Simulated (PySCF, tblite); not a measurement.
# CH₇GeSSi radical: geometry, infrared bands and EPR parameters

Aim: predict the infrared bands and EPR parameters of CH₇GeSSi radical (`[SiH3][C](S)[GeH3]`).

Programs: tblite 0.8.0 and PySCF 2.14.0, with density-fitted response routines of our own. Each step states its level of theory. These are calculated values for one molecule in the gas phase, unless marked as measured. Atoms count from 0, in the outputs and in this text.

### Step 1. The molecule as given

11 atoms, charge 0, multiplicity 2; geometry from: force field or distance geometry start.

Bonds of the start (Å): Si0–C1 1.85, C1–S2 1.82, C1–Ge3 1.95, Si0–H4 1.46, Si0–H5 1.47, Si0–H6 1.48, S2–H7 1.41, Ge3–H8 1.55, Ge3–H9 1.54, Ge3–H10 1.56.

### Step 2. Optimising the geometry with GFN2-xTB

Job settings and geometry (Å):

```
{"job": {"kind": "relax", "xc": "GFN2-xTB", "basis": "xTB"}, "charge": 0, "multiplicity": 2}
Si    -1.187700     0.582700    -0.742000
C     -0.142700     0.093600     0.706700
S     -0.688100    -1.514900     1.367800
Ge     1.714100    -0.051300     0.136600
H     -1.090500    -0.435300    -1.788600
H     -0.740100     1.880100    -1.265200
H     -2.597200     0.705200    -0.316000
H     -1.877300    -0.956600     1.890600
H      1.832000    -1.136900    -0.964900
H      2.190700     1.306700    -0.402200
H      2.592200    -0.470600     1.351400
```

Started as:

```console
> OMP_NUM_THREADS=1 python probes_run.py task.json out
```

The driver reads the jobs from task.json and runs them one after another.

The program printed:

```text
step      E/eV     max force
  0    -340.35260    2.174
  1    -340.48967    1.257
  2    -340.56707    0.842
  3    -340.58927    0.674
  4    -340.65734    0.479
  5    -340.66830    0.418
  6    -340.71924    0.462
  7    -340.73559    0.451
  8    -340.75914    0.362
  9    -340.77457    0.447
 10    -340.79483    0.569
 11    -340.81632    0.503
 12    -340.82449    0.559
 13    -340.83580    0.243
 14    -340.83808    0.148
 15    -340.83982    0.108
 16    -340.84113    0.113
 17    -340.84288    0.133
 18    -340.84503    0.165
 19    -340.84808    0.162
 20    -340.85074    0.109
 21    -340.85211    0.093
 22    -340.85291    0.080
 23    -340.85361    0.083
 24    -340.85452    0.102
 25    -340.85583    0.121
 26    -340.85720    0.102
 27    -340.85830    0.079
 28    -340.85888    0.064
 29    -340.85967    0.081
 30    -340.86064    0.080
 31    -340.86134    0.054
 32    -340.86168    0.039
 33    -340.86190    0.048
 34    -340.86221    0.065
 35    -340.86265    0.081
 36    -340.86309    0.072
 37    -340.86331    0.031
 38    -340.86339    0.021
 39    -340.86344    0.021
 40    -340.86352    0.034
 41    -340.86363    0.040
 42    -340.86373    0.027
 43    -340.86378    0.016
 44    -340.86381    0.016
 45    -340.86384    0.021
 46    -340.86391    0.027
 47    -340.86400    0.035
 48    -340.86410    0.029
 49    -340.86415    0.016
 50    -340.86418    0.016
 51    -340.86420    0.016
 52    -340.86426    0.029
 53    -340.86436    0.041
 54    -340.86449    0.039
 55    -340.86457    0.021
 56    -340.86462    0.019
 57    -340.86465    0.019
 58    -340.86472    0.030
 59    -340.86487    0.050
 60    -340.86515    0.067
 61    -340.86549    0.061
 62    -340.86569    0.031
 63    -340.86578    0.024
 64    -340.86587    0.028
 65    -340.86601    0.041
 66    -340.86628    0.058
 67    -340.86667    0.062
 68    -340.86706    0.044
 69    -340.86738    0.043
 70    -340.86763    0.048
 71    -340.86786    0.045
 72    -340.86800    0.043
 73    -340.86833    0.038
 74    -340.86847    0.030
 75    -340.86874    0.028
 76    -340.86891    0.025
 77    -340.86907    0.025
 78    -340.86911    0.014
 79    -340.86914    0.014
 80    -340.86917    0.013
 81    -340.86921    0.022
 82    -340.86930    0.030
 83    -340.86942    0.029
 84    -340.86953    0.018
 85    -340.86959    0.013
 86    -340.86961    0.011
 87    -340.86963    0.012
 88    -340.86966    0.016
 89    -340.86971    0.020
 90    -340.86976    0.022
 91    -340.86980    0.014
 92    -340.86981    0.006
```

Step by step: (not every step is listed)

| step | energy from step 0 (eV) | largest force (eV/Å) |
| --- | --- | --- |
| 0 | 0.0000 | 2.1743 |
| 1 | -0.1371 | 1.2567 |
| 2 | -0.2145 | 0.8424 |
| 3 | -0.2367 | 0.6741 |
| 4 | -0.3047 | 0.4789 |
| 5 | -0.3157 | 0.4183 |
| 6 | -0.3666 | 0.4620 |
| 7 | -0.3830 | 0.4511 |
| 8 | -0.4065 | 0.3619 |
| 15 | -0.4872 | 0.1078 |
| 22 | -0.5003 | 0.0799 |
| 29 | -0.5071 | 0.0815 |
| 36 | -0.5105 | 0.0716 |
| 43 | -0.5112 | 0.0164 |
| 50 | -0.5116 | 0.0163 |
| 57 | -0.5120 | 0.0186 |
| 64 | -0.5133 | 0.0276 |
| 71 | -0.5153 | 0.0449 |
| 78 | -0.5165 | 0.0145 |
| 85 | -0.5170 | 0.0132 |
| 87 | -0.5170 | 0.0117 |
| 88 | -0.5171 | 0.0157 |
| 89 | -0.5171 | 0.0197 |
| 90 | -0.5172 | 0.0217 |
| 91 | -0.5172 | 0.0136 |
| 92 | -0.5172 | 0.0060 |

Close pairs (by a distance rule), those that changed most:

| bond | before (Å) | after (Å) | change (Å) |
| --- | --- | --- | --- |
| C1–S2 | 1.823 | 1.731 | -0.091 |
| S2–H7 | 1.414 | 1.341 | -0.073 |
| Ge3–H10 | 1.556 | 1.496 | -0.060 |
| Ge3–H8 | 1.551 | 1.501 | -0.050 |
| Ge3–H9 | 1.537 | 1.493 | -0.044 |
| C1–Ge3 | 1.948 | 1.933 | -0.015 |
| Si0–C1 | 1.852 | 1.866 | +0.014 |
| Si0–H5 | 1.469 | 1.460 | -0.008 |

The final coordinates are the input of the step that follows.

### Step 3. Infrared spectrum with GFN2-xTB

Job settings and geometry (Å):

```
{"job": {"kind": "ir", "xc": "GFN2-xTB", "basis": "xTB"}, "charge": 0, "multiplicity": 2}
Si    -1.330309     0.620418    -0.766438
C     -0.088347    -0.183881     0.369697
S     -0.598830    -1.368503     1.524351
Ge     1.833017    -0.099096     0.173796
H     -1.783286    -0.308612    -1.812518
H     -0.690498     1.792306    -1.358068
H     -2.495366     0.973298     0.058846
H     -1.925704    -1.198570     1.427622
H      2.370215    -1.195152    -0.700167
H      2.212889     1.203620    -0.448716
H      2.501644    -0.233157     1.505630
```

The program printed:

```text
mode    cm-1     km/mol
  1      46.9      0.36
  2      60.6      0.10
  3     136.4      0.04
  4     160.9      0.63
  5     175.4      3.41
  6     271.1     17.10
  7     381.6      0.89
  8     485.3     25.18
  9     500.1     25.93
 10     525.4    144.31
 11     543.4     78.66
 12     743.8    164.03
 13     762.4    555.34
 14     785.4    150.83
 15     799.5    177.75
 16     805.4    208.81
 17     833.7    126.23
 18     856.3    148.91
 19     922.6     32.89
 20    1001.5     82.78
 21    1959.8    187.17
 22    2028.3    364.89
 23    2076.8    384.36
 24    2178.9    382.89
 25    2195.2    176.25
 26    2277.0    287.94
 27    2330.1    155.19
```

The strongest bands and the atoms that carry them (share of the mass-weighted mode):

| cm⁻¹ | km/mol | atoms |
| --- | --- | --- |
| 762 | 555.3 | H9 23 %, H10 21 %, H8 16 %, H5 11 % |
| 800 | 177.8 | C1 18 %, H7 15 %, H10 14 %, H9 14 % |
| 805 | 208.8 | H6 47 %, H4 40 % |
| 1960 | 187.2 | H8 68 %, H10 19 %, H9 13 % |
| 2028 | 364.9 | H10 55 %, H8 30 %, H9 13 % |
| 2077 | 384.4 | H9 72 %, H10 25 % |
| 2179 | 382.9 | H4 61 %, H6 34 % |
| 2277 | 287.9 | H5 95 % |

### Step 4. EPR parameters: B3LYP/def2-TZVP-core+pcH-1

Same as in step 3 but for these lines:

```diff
@@ -1,2 +1,2 @@
-{"job": {"kind": "ir", "xc": "GFN2-xTB", "basis": "xTB"}, "charge": 0, "multiplicity": 2}
+{"job": {"kind": "epr", "basis": "pcH-1"}, "charge": 0, "multiplicity": 2}
 Si    -1.330309     0.620418    -0.766438
```

With the program's defaults for keys left out, this is: UKS B3LYP, def2-TZVP-core on Ge, pcH-1 on C H S Si, non-relativistic, mean-field spin-orbit, GIAO.

The program printed:

```text
UKS, coarse grid
  cycle   1  E = -2806.95416228  |g| = 1.32e+00
  cycle   2  E = -2806.91321886  |g| = 8.51e-01
  cycle   3  E = -2806.98391286  |g| = 3.95e-01
  cycle   4  E = -2807.01822076  |g| = 1.24e-01
  cycle   5  E = -2807.02624100  |g| = 1.50e-02
  cycle   6  E = -2807.02633966  |g| = 3.52e-03
  cycle   7  E = -2807.02634778  |g| = 1.20e-03
  cycle   8  E = -2807.02635161  |g| = 6.29e-04
UKS, final grid
  cycle   1  E = -2807.02633679  |g| = 4.98e-04
  cycle   2  E = -2807.02633658  |g| = 8.15e-04
  cycle   3  E = -2807.02633694  |g| = 9.98e-05
  cycle   4  E = -2807.02633694  |g| = 4.44e-05
  cycle   5  E = -2807.02633694  |g| = 1.37e-05
E = -2807.02633694 Eh   <S^2> = 0.7541 (exact 0.7500)
g shifts (ppm)      1          2          3
  rmc          -161       -161       -161
  gc              1         33         31
  oz_so        -690        695       7513
  total        -850        566       7382
hyperfine (MHz)  atom isotope    a_iso     a_fc   dipolar eigenvalues
    0  29Si      30.20      30.24     -1.43     -0.92      2.35
    1   13C      86.30      86.04    -62.23    -61.18    123.41
    2   33S       6.72       7.14    -25.92    -22.08     48.00
    3  73Ge      14.48      14.71     -0.72     -0.56      1.28
    4    1H      63.61      63.61     -2.83     -1.51      4.34
    5    1H       1.49       1.50     -3.16     -2.30      5.47
    6    1H      23.61      23.60     -2.76     -2.29      5.06
    7    1H      -9.33      -9.39     -4.85     -1.70      6.55
    8    1H      58.88      58.88     -2.12     -1.94      4.06
    9    1H       5.62       5.63     -2.72     -2.07      4.79
   10    1H      17.03      17.03     -2.32     -2.13      4.45
```

Wall time 2 min (1 thread of Arm Neoverse V1, shared host); peak memory 0.98 GiB.

Principal g values 2.00147, 2.00289, 2.00970; g(iso) = 2.00469, against 2.00232 for a free electron.

Hyperfine couplings; where a row names several nuclei, a(iso) is their mean (it holds for fast rotation or exchange) and the dipolar term the largest among them:

| nuclei | isotope | a(iso) (MHz) | a(iso) (G, at g = 2.0023) | largest dipolar term (MHz) |
| --- | --- | --- | --- | --- |
| C1 | 13C | 86.3 | 30.8 | 123.4 |
| Si0 | 29Si | 30.2 | 10.8 | 2.4 |
| H4, H5, H6 | 1H | 29.6 | 10.6 | 5.5 |
| H8, H9, H10 | 1H | 27.2 | 9.7 | 4.8 |
| Ge3 | 73Ge | 14.5 | 5.2 | 1.3 |
| H7 | 1H | -9.3 | -3.3 | 6.6 |
| S2 | 33S | 6.7 | 2.4 | 48.0 |

Mulliken spin populations:

| atom | value (e) |
| --- | --- |
| Si0 | -0.02 |
| C1 | 0.75 |
| S2 | 0.21 |
| Ge3 | -0.03 |
| H4 | 0.04 |
| H5 | 0.00 |
| H6 | 0.01 |
| H7 | -0.01 |
| H8 | 0.03 |
| H9 | 0.00 |
| H10 | 0.01 |

In first order the couplings over 0.8 MHz of 1H give 32 distinct lines over 64.1 G, if the averaged nuclei exchange fast; the same motion can average rows kept apart here too.

Orbitals, density, ELF and potential are computed afterwards from the orbital file.

ELF in a plane through or near 5 of the atoms.

Ten even steps from ' ' (0.00) to '@' (1.00):
```
                                                        
                                                        
                              ......                    
                            --##%%##==..                
            ::**%%##--      %%@@@@@@%%==                
          ::**@@@@@@%%..    %%@@@@@@%%++..              
          ::**@@@@@@@@--    ++@@@@@@**--..              
          ..==##%%%%##::    ::==::::    ::....          
          ..::--::::..::::::==::::%%**  ++++--..        
          ::::..##==++--##**%%%%--::..==%%%%##--        
        ::==++..++##::**%%::::%%%%----**%%%%##==        
      ..++%%%%%%==::--**##====**==    ..::----..        
      ..**@@@@%%**--....--##%%**--::..                  
        ==##%%##::    ::++--::::**@@@@%%::              
          ::::      ::##%%::**::##@@@@@@@@..            
                    --%%@@%%--++##@@@@@@%%..            
                    ::**%%%%##==::::----..              
                      --==++==::                        
                                                        
                                                        
```
The map spans 10.6 Å across and 9.6 Å up, centred on the molecule. Atoms in the plane (x, y in Å): Si0 (1.5, 0.7), C1 (0.0, -0.4), S2 (0.2, -2.1), Ge3 (-1.8, 0.1), H7 (1.6, -2.2).

On the surface of density 0.002 e/bohr³ the electrostatic potential runs from -0.49 V near S2 to 1.37 V near H7.

The spin density lies nearest to C1 61 %; S2 21 %.

### Step 5. Outcome

```
                                                                  quantity                 value
                                 strongest single infrared mode (GFN2-xTB)  762 cm⁻¹, 555 km/mol
                                              zero-point energy (GFN2-xTB)         36.9 kcal/mol
                                                            g(iso) (B3LYP)               2.00469
                                                                      ⟨S²⟩    0.754 (exact 0.75)
                                        largest a(iso) (averaged by class)   13C on C1, 86.3 MHz
potential on the surface of density 0.002 e/bohr³, 1st and 99th percentile    -0.49 V and 1.37 V
```

Relaxing lowered the energy by 0.517 eV in 92 steps; the close pair that moved most is C1–S2, from 1.823 to 1.731 Å. No mode is imaginary among the 27: a minimum at this level. The strongest single mode, at 762 cm⁻¹, is spread over several atoms, H9, H10, H8, H5 among them. GFN2-xTB is a fitted tight-binding method: band positions and strengths are rough. Its intensities can rank the bands wrongly. Most of the unpaired spin sits on C1 (0.75 e). The isotropic g lies 2.4 ppt above the free-electron value. The hyperfine terms hold no scalar relativity, which the heavier nuclei need. These values are for one conformer; the search (at its own cheap level) found 1 more, at 0.21 kcal/mol, and measured spectra average over such forms.
